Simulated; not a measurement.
# Si3SnO8: the cell at several levels of theory

Aim: relax Si3SnO8 built on the rutile host prototype with PBE, r2SCAN and PBEsol and see how far the functionals disagree on the cell. This is a trial cell built on a prototype, not taken from a measured structure, and it needn't be the compound's ground state.

Program: an electronic-structure code. PAW datasets, plane waves, zero pressure. All values are calculated for a non-magnetic cell, which may be hypothetical.

**1. Starting point**

This is the cell as the run starts from it, not yet at rest; its lengths are not the crystal's.

It is orthorhombic, Cmmm (No. 65); a = 6.353 Å, b = 6.353 Å, c = 6.048 Å in the conventional setting, 10.17 Å³ an atom. 

The structure in full:

```cif
data_structure
_symmetry_space_group_name_H-M 'P 1'
_symmetry_Int_Tables_number 1
_cell_length_a 4.4919
_cell_length_b 4.4919
_cell_length_c 6.0476
_cell_angle_alpha 90.000
_cell_angle_beta 90.000
_cell_angle_gamma 90.000
_cell_volume 122.02
loop_
_atom_site_label
_atom_site_type_symbol
_atom_site_fract_x
_atom_site_fract_y
_atom_site_fract_z
_atom_site_occupancy
Si1 Si 0.50000 0.50000 0.25000 1
Sn1 Sn 0.00000 0.00000 0.00000 1
O1 O 0.19403 0.19403 0.25000 1
O2 O 0.80597 0.80597 0.25000 1
O3 O 0.69403 0.30597 0.00000 1
O4 O 0.30597 0.69403 0.00000 1
Si2 Si 0.50000 0.50000 0.75000 1
Si3 Si 0.00000 0.00000 0.50000 1
O5 O 0.19403 0.19403 0.75000 1
O6 O 0.80597 0.80597 0.75000 1
O7 O 0.69403 0.30597 0.50000 1
O8 O 0.30597 0.69403 0.50000 1
```

**2. Relaxation with PBE**

File input.yaml:

```yaml
crystal:
  lattice:
    - [3.17626986, -3.17626986, 0.0]
    - [3.17626986, 3.17626986, 0.0]
    - [0.0, 0.0, 6.04759502]
  atoms:
    - { symbol: Si, position: [0.5, 0.5, 0.25] }
    - { symbol: Sn, position: [0.0, 0.0, 0.0] }
    - { symbol: O, position: [0.1940277, 0.1940277, 0.25] }
    - { symbol: O, position: [0.8059723, 0.8059723, 0.25] }
    - { symbol: O, position: [0.6940277, 0.3059723, 0.0] }
    - { symbol: O, position: [0.3059723, 0.6940277, 0.0] }
    - { symbol: Si, position: [0.5, 0.5, 0.75] }
    - { symbol: Si, position: [0.0, 0.0, 0.5] }
    - { symbol: O, position: [0.1940277, 0.1940277, 0.75] }
    - { symbol: O, position: [0.8059723, 0.8059723, 0.75] }
    - { symbol: O, position: [0.6940277, 0.3059723, 0.5] }
    - { symbol: O, position: [0.3059723, 0.6940277, 0.5] }
kpoints:
  mp_grid: { grid: [6, 6, 4] }
hamiltonian:
  xc: pbe
scf:
  occupations: { method: fermi_dirac, width: 0.02 }
relax:
  f_tol: 0.005
  cell: {}
```

Standard output:

```text
Engine: dft, x86_64-unknown-linux-gnu
Pseudopotentials: kind: paw
Pseudopotential: Si, paw, valence charge 4, recommended cutoff 420 eV (normal), Si.paw
Pseudopotential: Sn, paw, valence charge 14, recommended cutoff 420 eV (normal), Sn.paw
Pseudopotential: O, paw, valence charge 6, recommended cutoff 420 eV (normal), O.paw
Functional definition: PBE
  parameter kappa = 0.804
  parameter beta = 0.06672455060314922
  exchange = pbe_x(kappa = kappa, mu = beta*pi^2/3)
  correlation = pbe_c(beta = beta)
Crystal: 12 atoms, lattice volume = 122.025 Å³
Basis set: ecut = 420 eV, 2413 PW (Γ), exchange–correlation on 64×64×90 points (8 copies of the dense FFT grid, shifted against one another)
Bands: 49, of which v1, the nominal top of the filled ones, is band 37 counted from 1 (36 counted from 0)
Symmetry: 8 space group operations
Space group: Cmmm (ITA 65), of the structure as read, at distance tolerance 5.0e-5 Å
k-points: 39 of 144
Non-local potential: Si, projectors of the file, l = 0: 2, l = 1: 2, l = 2: 2
Non-local potential: Sn, projectors of the file, l = 0: 2, l = 1: 2, l = 2: 2, l = 3: 2
Non-local potential: O, projectors of the file, l = 0: 2, l = 1: 2, l = 2: 1
PAW form: soft (Blöchl's): semilocal exchange-correlation on the pseudo side does not see the compensation charge
PAW one-centre angular grid: Si, 110 points (default); XC on 64 Gauss nodes
PAW one-centre angular grid: Sn, 590 points (default); XC on 64 Gauss nodes
PAW one-centre angular grid: O, 110 points (default); XC on 64 Gauss nodes
Initial density: superposition of atomic densities (neutral atoms: chi_scale 0, normalization atom), corrected by the library's trained network
Initial wavefunctions: pseudopotential atomic-orbital guess
Functional: x = pbe(κ = 0.804, μ = 0.2195149727645171), c = pbe(β = 0.06672455060314922)
SCF iter   1: F=—  HF=-12474.957261 eV  |F-HF|=—  |Δ(HF+E_count)|=         —  Δρ=2.20e-3  dr2=3.88e-3  ethr=1.77e-3  ⟨swp⟩=7.5  Hψ=8953  notcnv=0  defer=20
preconditioner: auto → Resta (q_TF=auto, 2.510 Å⁻¹)  ε∞=3.9  [insulator: Δε(μ)=1.701 eV  Ē_g=16.917 eV  σ=0.020 eV  W_gap=1.00  n_scr=36 (ndim 8)  ℏωp=28.9 eV  f_vac=0.000  D(μ)=0.00/eV (n_scr^D=0)  ε∞_Penn≈3.9]
SCF iter   2: F=—  HF=-12474.959536 eV  |F-HF|=—  |Δ(HF+E_count)|=   2.28e-3  Δρ=1.24e-3  dr2=8.89e-4  ethr=5.24e-6  ⟨swp⟩=2.6  Hψ=3973  notcnv=0  defer=283
SCF iter   3: F=—  HF=-12474.960270 eV  |F-HF|=—  |Δ(HF+E_count)|=   7.34e-4  Δρ=4.44e-4  dr2=2.45e-4  ethr=1.20e-6  ⟨swp⟩=2.0  Hψ=2515  notcnv=0  defer=283
SCF iter   4: F=—  HF=-12474.960338 eV  |F-HF|=—  |Δ(HF+E_count)|=   6.77e-5  Δρ=1.30e-4  dr2=1.70e-5  ethr=3.31e-7  ⟨swp⟩=2.0  Hψ=2480  notcnv=0  defer=283
SCF iter   5: F=—  HF=-12474.960423 eV  |F-HF|=—  |Δ(HF+E_count)|=   8.54e-5  Δρ=5.08e-5  dr2=2.37e-6  ethr=2.30e-8  ⟨swp⟩=2.0  Hψ=2975  notcnv=0  defer=283
SCF iter   6: F=—  HF=-12474.960425 eV  |F-HF|=—  |Δ(HF+E_count)|=   1.67e-6  Δρ=2.24e-5  dr2=5.11e-7  ethr=3.21e-9  ⟨swp⟩=2.0  Hψ=2727  notcnv=0  defer=283
SCF iter   7: F=-12474.960425 eV  HF=-12474.960425 eV  |F-HF|=7.68e-9  |Δ(HF+E_count)|=   4.28e-8  Δρ=8.93e-6  dr2=8.04e-8  ethr=1.35e-10  ⟨swp⟩=3.2  Hψ=7469  notcnv=0
SCF 1 converged in 7 iterations: F = -12474.960425 eV  dr2 = 8.04e-8
relax step   1: F+E_penalty+E_count = -12474.96042501 eV  Δ(F+E_penalty+E_count) = +0.000e0 eV  max|allowed force component| = 5.128e0 eV/Å  Δτ_max = 0.0000 Å  P = -16.940 GPa  Ω = 122.025 Å³  (7 SCF iters, dr2 threshold 1.00e-7 eV, accepted)
Crystal: 12 atoms, lattice volume = 116.653 Å³
Basis set: ecut = 420 eV, 2339 PW (Γ), exchange–correlation on 64×64×90 points (8 copies of the dense FFT grid, shifted against one another)
Initial density: handed on by an earlier stage of this run
Initial wavefunctions: those handed on with the density
iter 1 solved again at ethr=4.10e-4 eV; its pass at ethr=3.10e-3 eV (dr2=3.04e-1 eV) is discarded
SCF iter   1: F=—  HF=-12477.588067 eV  |F-HF|=—  |Δ(HF+E_count)|=         —  Δρ=2.05e-2  dr2=3.07e-1  ethr=4.10e-4  ⟨swp⟩=2.6  Hψ=11066  notcnv=0  defer=2
preconditioner: auto → Resta (q_TF=auto, 2.529 Å⁻¹)  ε∞=3.8  [insulator: Δε(μ)=2.341 eV  Ē_g=17.663 eV  σ=0.020 eV  W_gap=1.00  n_scr=28 (ndim 8)  ℏωp=29.6 eV  f_vac=0.000  D(μ)=0.00/eV (n_scr^D=0)  ε∞_Penn≈3.8]
SCF iter   2: F=—  HF=-12477.517322 eV  |F-HF|=—  |Δ(HF+E_count)|=   7.07e-2  Δρ=9.00e-3  dr2=5.08e-2  ethr=4.10e-4  ⟨swp⟩=3.9  Hψ=3404  notcnv=0  defer=1
SCF iter   3: F=—  HF=-12477.509598 eV  |F-HF|=—  |Δ(HF+E_count)|=   7.72e-3  Δρ=2.83e-3  dr2=5.13e-3  ethr=6.87e-5  ⟨swp⟩=3.5  Hψ=3566  notcnv=0  defer=100
SCF iter   4: F=—  HF=-12477.509542 eV  |F-HF|=—  |Δ(HF+E_count)|=   5.65e-5  Δρ=6.29e-4  dr2=3.18e-4  ethr=6.93e-6  ⟨swp⟩=2.3  Hψ=3129  notcnv=0  defer=100
SCF iter   5: F=—  HF=-12477.510067 eV  |F-HF|=—  |Δ(HF+E_count)|=   5.26e-4  Δρ=4.07e-4  dr2=1.41e-4  ethr=4.29e-7  ⟨swp⟩=2.0  Hψ=2926  notcnv=0  defer=100
SCF iter   6: F=—  HF=-12477.510045 eV  |F-HF|=—  |Δ(HF+E_count)|=   2.26e-5  Δρ=7.30e-5  dr2=4.34e-6  ethr=1.90e-7  ⟨swp⟩=2.0  Hψ=2765  notcnv=0  defer=100
SCF iter   7: F=-12477.510048 eV  HF=-12477.510048 eV  |F-HF|=4.22e-7  |Δ(HF+E_count)|=   3.43e-6  Δρ=2.77e-5  dr2=7.07e-7  ethr=1.62e-9  ⟨swp⟩=4.6  Hψ=6452  notcnv=0
SCF 2 converged in 7 iterations: F = -12477.510048 eV  dr2 = 7.07e-7
relax step   2: F+E_penalty+E_count = -12477.51004765 eV  Δ(F+E_penalty+E_count) = -2.550e0 eV  max|allowed force component| = 1.338e0 eV/Å  Δτ_max = 0.1192 Å  P = -14.945 GPa  Ω = 116.653 Å³  energy of the carried Pulay correction = +2.866e-2 eV  (7 SCF iters, dr2 threshold 1.20e-6 eV, accepted)
Crystal: 12 atoms, lattice volume = 106.804 Å³
Basis set: ecut = 420 eV, 2083 PW (Γ), exchange–correlation on 64×64×90 points (8 copies of the dense FFT grid, shifted against one another)
iter 1 solved again at ethr=6.98e-4 eV; its pass at ethr=3.10e-3 eV (dr2=5.17e-1 eV) is discarded
SCF iter   1: F=—  HF=-12478.327934 eV  |F-HF|=—  |Δ(HF+E_count)|=         —  Δρ=2.42e-2  dr2=5.07e-1  ethr=6.98e-4  ⟨swp⟩=3.7  Hψ=10828  notcnv=0
preconditioner: auto → Resta (q_TF=auto, 2.566 Å⁻¹)  ε∞=3.7  [insulator: Δε(μ)=3.387 eV  Ē_g=18.842 eV  σ=0.020 eV  W_gap=1.00  n_scr=28 (ndim 8)  ℏωp=30.9 eV  f_vac=0.000  D(μ)=0.00/eV (n_scr^D=0)  ε∞_Penn≈3.7]
SCF iter   2: F=—  HF=-12478.183956 eV  |F-HF|=—  |Δ(HF+E_count)|=   1.44e-1  Δρ=8.15e-3  dr2=5.53e-2  ethr=6.85e-4  ⟨swp⟩=3.3  Hψ=3492  notcnv=0
SCF iter   3: F=—  HF=-12478.172075 eV  |F-HF|=—  |Δ(HF+E_count)|=   1.19e-2  Δρ=3.46e-3  dr2=1.06e-2  ethr=7.47e-5  ⟨swp⟩=4.0  Hψ=4059  notcnv=0  defer=174
SCF iter   4: F=—  HF=-12478.171346 eV  |F-HF|=—  |Δ(HF+E_count)|=   7.28e-4  Δρ=9.68e-4  dr2=9.24e-4  ethr=1.43e-5  ⟨swp⟩=2.7  Hψ=2918  notcnv=0  defer=174
SCF iter   5: F=—  HF=-12478.171548 eV  |F-HF|=—  |Δ(HF+E_count)|=   2.02e-4  Δρ=4.20e-4  dr2=1.51e-4  ethr=1.25e-6  ⟨swp⟩=2.0  Hψ=2986  notcnv=0  defer=174
SCF iter   6: F=—  HF=-12478.171587 eV  |F-HF|=—  |Δ(HF+E_count)|=   3.87e-5  Δρ=1.02e-4  dr2=9.46e-6  ethr=2.04e-7  ⟨swp⟩=2.1  Hψ=2557  notcnv=0  defer=174
SCF iter   7: F=-12478.171596 eV  HF=-12478.171596 eV  |F-HF|=1.28e-7  |Δ(HF+E_count)|=   8.79e-6  Δρ=3.01e-5  dr2=8.03e-7  ethr=1.62e-9  ⟨swp⟩=5.0  Hψ=7182  notcnv=0
SCF 3 converged in 7 iterations: F = -12478.171596 eV  dr2 = 8.03e-7
relax step   3: F+E_penalty+E_count = -12478.17159610 eV  Δ(F+E_penalty+E_count) = -6.615e-1 eV  max|allowed force component| = 6.436e-1 eV/Å  Δτ_max = 0.0825 Å  P = +6.103 GPa  Ω = 106.804 Å³  energy of the carried Pulay correction = +8.472e-2 eV  (7 SCF iters, dr2 threshold 1.20e-6 eV, accepted)
[... from here on, the SCF cycles and remarks between the steps are left out ...]
relax step   4: F+E_penalty+E_count = -12478.22996862 eV  Δ(F+E_penalty+E_count) = -5.837e-2 eV  max|allowed force component| = 2.804e-1 eV/Å  Δτ_max = 0.0189 Å  P = -0.381 GPa  Ω = 109.441 Å³  energy of the carried Pulay correction = +6.924e-2 eV  (6 SCF iters, dr2 threshold 1.20e-6 eV, accepted)
relax step   5: F+E_penalty+E_count = -12478.23709970 eV  Δ(F+E_penalty+E_count) = -7.131e-3 eV  max|allowed force component| = 8.076e-2 eV/Å  Δτ_max = 0.0078 Å  P = -0.170 GPa  Ω = 109.437 Å³  energy of the carried Pulay correction = +6.926e-2 eV  (5 SCF iters, dr2 threshold 1.20e-6 eV, accepted)
relax step   6: F+E_penalty+E_count = -12478.23811263 eV  Δ(F+E_penalty+E_count) = -1.013e-3 eV  max|allowed force component| = 5.002e-2 eV/Å  Δτ_max = 0.0048 Å  P = +0.042 GPa  Ω = 109.478 Å³  energy of the carried Pulay correction = +6.902e-2 eV  (4 SCF iters, dr2 threshold 1.20e-6 eV, accepted)
relax step   7: F+E_penalty+E_count = -12478.23803942 eV  Δ(F+E_penalty+E_count) = +7.321e-5 eV  max|allowed force component| = 3.305e-3 eV/Å  Δτ_max = 0.0013 Å  P = +0.002 GPa  Ω = 109.507 Å³  energy of the carried Pulay correction = +6.885e-2 eV  (4 SCF iters, dr2 threshold 1.56e-7 eV, accepted)
relax step   8: F+E_penalty+E_count = -12478.20053044 eV  Δ(F+E_penalty+E_count) = +3.751e-2 eV  max|allowed force component| = 5.260e-3 eV/Å  Δτ_max = 0.0000 Å  P = -0.653 GPa  Ω = 109.507 Å³  stress off target by 7.70e-1 GPa  SCF on the basis re-selected at this cell (its energy is not comparable with the rows above)  (7 SCF iters)
relax step   9: F+E_penalty+E_count = -12478.20305833 eV  Δ(F+E_penalty+E_count) = -2.528e-3 eV  max|allowed force component| = 2.637e-2 eV/Å  Δτ_max = 0.0012 Å  P = +0.164 GPa  Ω = 109.158 Å³  energy of the carried Pulay correction = +2.068e-3 eV  (4 SCF iters, dr2 threshold 1.20e-6 eV, accepted)
relax step  10: F+E_penalty+E_count = -12478.20278537 eV  Δ(F+E_penalty+E_count) = +2.730e-4 eV  max|allowed force component| = 2.958e-3 eV/Å  Δτ_max = 0.0009 Å  P = -0.000 GPa  Ω = 109.224 Å³  energy of the carried Pulay correction = +1.677e-3 eV  (4 SCF iters, dr2 threshold 1.08e-7 eV, accepted)
iter 1 solved again at ethr=1.82e-7 eV; its pass at ethr=3.10e-3 eV (dr2=1.35e-4 eV) is discarded
SCF iter   1: F=—  HF=-12478.201186 eV  |F-HF|=—  |Δ(HF+E_count)|=         —  Δρ=3.08e-5  dr2=1.80e-7  ethr=1.82e-7  ⟨swp⟩=5.1  Hψ=16973  notcnv=0
preconditioner: auto → Resta (q_TF=auto, 2.557 Å⁻¹)  ε∞=3.7  [insulator: Δε(μ)=3.097 eV  Ē_g=18.532 eV  σ=0.020 eV  W_gap=1.00  n_scr=28 (ndim 8)  ℏωp=30.6 eV  f_vac=0.000  D(μ)=0.00/eV (n_scr^D=0)  ε∞_Penn≈3.7]
SCF iter   2: F=—  HF=-12478.200951 eV  |F-HF|=—  |Δ(HF+E_count)|=   2.35e-4  Δρ=1.43e-5  dr2=4.11e-8  ethr=2.44e-10  ⟨swp⟩=3.1  Hψ=3798  notcnv=0
SCF iter   3: F=—  HF=-12478.200951 eV  |F-HF|=—  |Δ(HF+E_count)|=   6.36e-8  Δρ=4.47e-6  dr2=4.29e-9  ethr=5.55e-11  ⟨swp⟩=2.3  Hψ=2933  notcnv=0
SCF iter   4: F=—  HF=-12478.200951 eV  |F-HF|=—  |Δ(HF+E_count)|=   6.51e-9  Δρ=4.70e-7  dr2=1.97e-10  ethr=5.80e-12  ⟨swp⟩=2.0  Hψ=3140  notcnv=0
SCF iter   5: F=-12478.200951 eV  HF=-12478.200951 eV  |F-HF|=2.18e-11  |Δ(HF+E_count)|=  9.09e-11  Δρ=2.92e-7  dr2=6.24e-11  ethr=1.00e-12  ⟨swp⟩=7.7  Hψ=7379  notcnv=0
SCF 11 converged in 5 iterations: F = -12478.200951 eV  dr2 = 6.24e-11
relax step  11: F+E_penalty+E_count = -12478.20095119 eV  Δ(F+E_penalty+E_count) = +1.834e-3 eV  max|allowed force component| = 2.748e-3 eV/Å  Δτ_max = 0.0000 Å  P = -0.018 GPa  Ω = 109.224 Å³  stress off target by 2.89e-2 GPa  SCF on the basis re-selected at this cell (its energy is not comparable with the rows above)  (5 SCF iters)
basis re-selected at this cell: Δ(F+E_penalty+E_count) = +1.834e-3 eV, ΔP = -0.018 GPa vs the last step (what re-selecting the basis moved, of the pressure what is left beyond the Pulay correction that the steps carried, after the strain that the cell walked since its last selection, with what the two solves' SCF thresholds leave and, on support functions, any second-order correction that the steps lacked; it is no measure of the basis error at this ecutwfc). This SCF's stress stands 2.89e-2 GPa from its target on what of the cell is left free (relax.cell.stress_tol is 5.00e-2 GPa) and its largest allowed force component is 2.75e-3 eV/Å (relax.f_tol is 5.00e-3 eV/Å): within both
SCF converged after 5 iterations
Free energy (F): -12478.200951 eV
Harris-Foulkes:  -12478.200951 eV  (|F-HF|=2.18e-11)
Internal energy: -12478.200951 eV  (E = F + TS)
E sigma→0 (E₀):  -12478.200951 eV
Fermi energy:    11.461487 eV
--- Per-component energies (eV) ---
  E_band       = 20.406089
  E_kinetic    = 1751.874362
  E_local      = -3366.646853  (includes V_loc(G=0)·N_el)
  E_nonlocal   = 419.418875
  E_hartree    = 1442.945244
  E_xc         = -1142.197420
  E_vxc        = -997.277726  (∫ρ·V_xc dr)
  E_paw        = -6956.040002  (= ΣΔE_a)
  E_vpaw       = -672.873404  (= ΣTr[D̂ρ^β])
  E_aug_tail   = 0.020234  (compensation charges beyond the density's cutoff)
  E_ewald      = -4627.575391
  E_smearing   = -0.000000  (= −TS)
  E_closure    = 0.000000  (closes the sum)
  Σ components = -12478.200951   (vs F -12478.200951, Δ=0.00e0)
--- Forces (eV/Å), atoms counted from 1 ---
  atom   1  Si     0.00000000     0.00000000    -0.00157728
  atom   2  Sn     0.00000000     0.00000000     0.00000000
  atom   3  O     -0.00196963     0.00000000     0.00219875
  atom   4  O      0.00196963     0.00000000     0.00219875
  atom   5  O      0.00000000    -0.00119245     0.00000000
  atom   6  O      0.00000000     0.00119245     0.00000000
  atom   7  Si     0.00000000     0.00000000     0.00157728
  atom   8  Si    -0.00000000     0.00000000     0.00000000
  atom   9  O     -0.00196963     0.00000000    -0.00219875
  atom  10  O      0.00196963     0.00000000    -0.00219875
  atom  11  O      0.00000000    -0.00274797     0.00000000
  atom  12  O      0.00000000     0.00274797     0.00000000
  max |Σ_I F_I| component: 3.47e-18 eV/Å
--- Stress (GPa, compression-positive) ---
       -0.008032       0.000000       0.000000
        0.000000      -0.028856       0.000000
        0.000000       0.000000      -0.018472
  P = ⅓ Tr σ = -0.0185 GPa (-0.185 kbar)
--- Band table (eV; the first three rows and the last of 39) ---
  k-point 0: bands = ["-11.7568", "-11.4982", "-11.2464", "-10.6467", "-10.6255", "-10.6129", "-9.3103", "-8.8292", "-8.8274", "-8.0303", "-7.6007", "-7.4657", "-7.2388", "-0.2025", "0.7331", "1.4702", "3.3054", "4.0439", "4.1927", "4.2068", "4.4025", "4.4614", "4.7224", "5.0179", "5.1623", "5.8479", "6.6138", "7.0398", "7.0786", "7.4875", "7.5499", "7.6347", "7.6381", "7.8444", "8.9867", "9.1984", "9.9130", "13.0099", "15.2953", "16.6728", "17.2060", "17.8571", "17.8853", "19.7530", "20.5471", "20.7357", "21.2746", "22.0241", "22.1060"]
  k-point 1: bands = ["-11.6233", "-11.5252", "-11.2032", "-10.6678", "-10.6263", "-10.6128", "-9.9703", "-8.6253", "-8.2905", "-7.9539", "-7.6105", "-7.5554", "-7.4595", "-0.3081", "0.4882", "2.4465", "3.5734", "3.6470", "4.3685", "4.5583", "4.5690", "4.7085", "4.8373", "4.8649", "5.1066", "5.5131", "6.1738", "6.3486", "6.5797", "6.8116", "7.0959", "7.8770", "7.9700", "8.2564", "8.9047", "9.2563", "9.7795", "13.8038", "15.6752", "17.3265", "17.4621", "17.7996", "18.7939", "19.1088", "20.0961", "20.4477", "21.7701", "21.7791", "22.0219"]
  k-point 2: bands = ["-11.5509", "-11.4723", "-10.9460", "-10.8961", "-10.6272", "-10.6128", "-10.4001", "-8.2915", "-8.0060", "-7.8121", "-7.7655", "-7.7570", "-7.6210", "-0.4262", "0.4968", "3.3069", "3.8620", "3.9984", "4.3567", "4.3744", "4.4742", "4.6360", "5.0986", "5.4184", "5.4363", "5.4840", "5.5698", "5.8342", "5.8507", "5.8811", "6.2416", "8.1013", "8.3052", "8.7604", "8.7689", "9.2505", "9.5565", "14.7664", "15.6275", "17.6346", "18.4093", "18.5115", "19.0915", "19.1904", "19.3520", "19.7715", "21.3310", "21.9445", "22.1692"]
  k-point 38: bands = ["-11.6808", "-11.5870", "-10.8372", "-10.6339", "-10.5926", "-9.9515", "-9.1139", "-9.0467", "-8.7207", "-8.4677", "-8.0084", "-7.9852", "-7.9728", "0.8811", "1.1665", "1.8862", "1.9625", "3.9005", "4.0697", "4.1763", "4.3770", "4.8762", "5.0107", "5.4983", "5.5409", "5.5912", "6.1092", "6.5311", "6.6153", "7.6816", "7.9256", "8.0961", "8.1017", "8.4307", "8.6913", "8.7110", "8.9946", "14.9968", "16.4772", "16.5261", "17.4033", "18.9877", "18.9992", "20.3423", "20.4681", "20.6550", "20.7361", "20.9473", "21.6383"]
--- Relaxed structure (9 steps of the walk, 9 accepted, 2 SCFs on fresh bases) ---
  F+E_penalty+E_count = -12478.20095119 eV   max|allowed force component| = 2.748e-3 eV/Å   (the final SCF, on the basis selected at the relaxed cell)
  cell:  # Å, volume = 109.2244 Å³
    - [3.0478096966194843, -3.1453703698368414, 0.0]
    - [3.0478096966194843, 3.1453703698368414, 0.0]
    - [0.0, 0.0, 5.696787711135359]
  atoms:
    - { symbol: Si, position: [0.49999999999999994, 0.49999999999999994, 0.26141781934732383] }
    - { symbol: Sn, position: [1.7920585014614904e-19, -1.33693253283635e-19, -1.9477833443202022e-19] }
    - { symbol: O, position: [0.20351003841777285, 0.20351003841777285, 0.27766943212205103] }
    - { symbol: O, position: [0.7964899615822268, 0.7964899615822268, 0.27766943212205103] }
    - { symbol: O, position: [0.6742629359517109, 0.32573706404828895, -1.9477833443202022e-19] }
    - { symbol: O, position: [0.32573706404828895, 0.6742629359517109, -1.9477833443202022e-19] }
    - { symbol: Si, position: [0.49999999999999994, 0.49999999999999994, 0.738582180652676] }
    - { symbol: Si, position: [1.7920585014614952e-19, -1.336932532836345e-19, 0.49999999999999994] }
    - { symbol: O, position: [0.20351003841777285, 0.20351003841777285, 0.7223305678779488] }
    - { symbol: O, position: [0.7964899615822268, 0.7964899615822268, 0.7223305678779488] }
    - { symbol: O, position: [0.6928668091481403, 0.3071331908518596, 0.49999999999999994] }
    - { symbol: O, position: [0.3071331908518596, 0.6928668091481403, 0.49999999999999994] }
```

It took 17 s on 1 × NVIDIA H100 80GB HBM3 with 2 threads of AMD EPYC 7R13 (Zen 3), shared host; peak host memory 1.1 GiB.

Step by step:

```csv
step,energy change (meV/atom),largest force (eV/Å),pressure (GPa),volume (Å³/atom)
1,0.0,5.1285,-16.94,10.169
2,-212.5,1.3380,-14.94,9.721
3,-267.6,0.6436,6.10,8.900
4,-272.5,0.2804,-0.38,9.120
5,-273.1,0.0808,-0.17,9.120
6,-273.1,0.0500,0.04,9.123
7,-273.1,0.0033,0.00,9.126
8,-270.0,0.0053,-0.65,9.126
9,-270.2,0.0264,0.16,9.096
10,-270.2,0.0030,0.00,9.102
11,-270.0,0.0027,-0.02,9.102
```

Steps 8, 11 solve the same cell on a plane-wave basis chosen anew, so the energy can jump there without a move.

The table lists every geometry solved, with passes on a fresh basis, whose energies don't compare exactly with the rows above.

|  | before | after | change |
| --- | --- | --- | --- |
| a (Å) | 6.353 | 6.096 | -4.04 % |
| b (Å) | 6.353 | 6.291 | -0.97 % |
| c (Å) | 6.048 | 5.697 | -5.80 % |
| volume (Å³/atom) | 10.169 | 9.102 | -10.49 % |
| shortest distance (Å) | 1.944 | 1.773 | -8.79 % |
| space group | Cmmm | Cmmm | same |

[end of part 1 of 3]
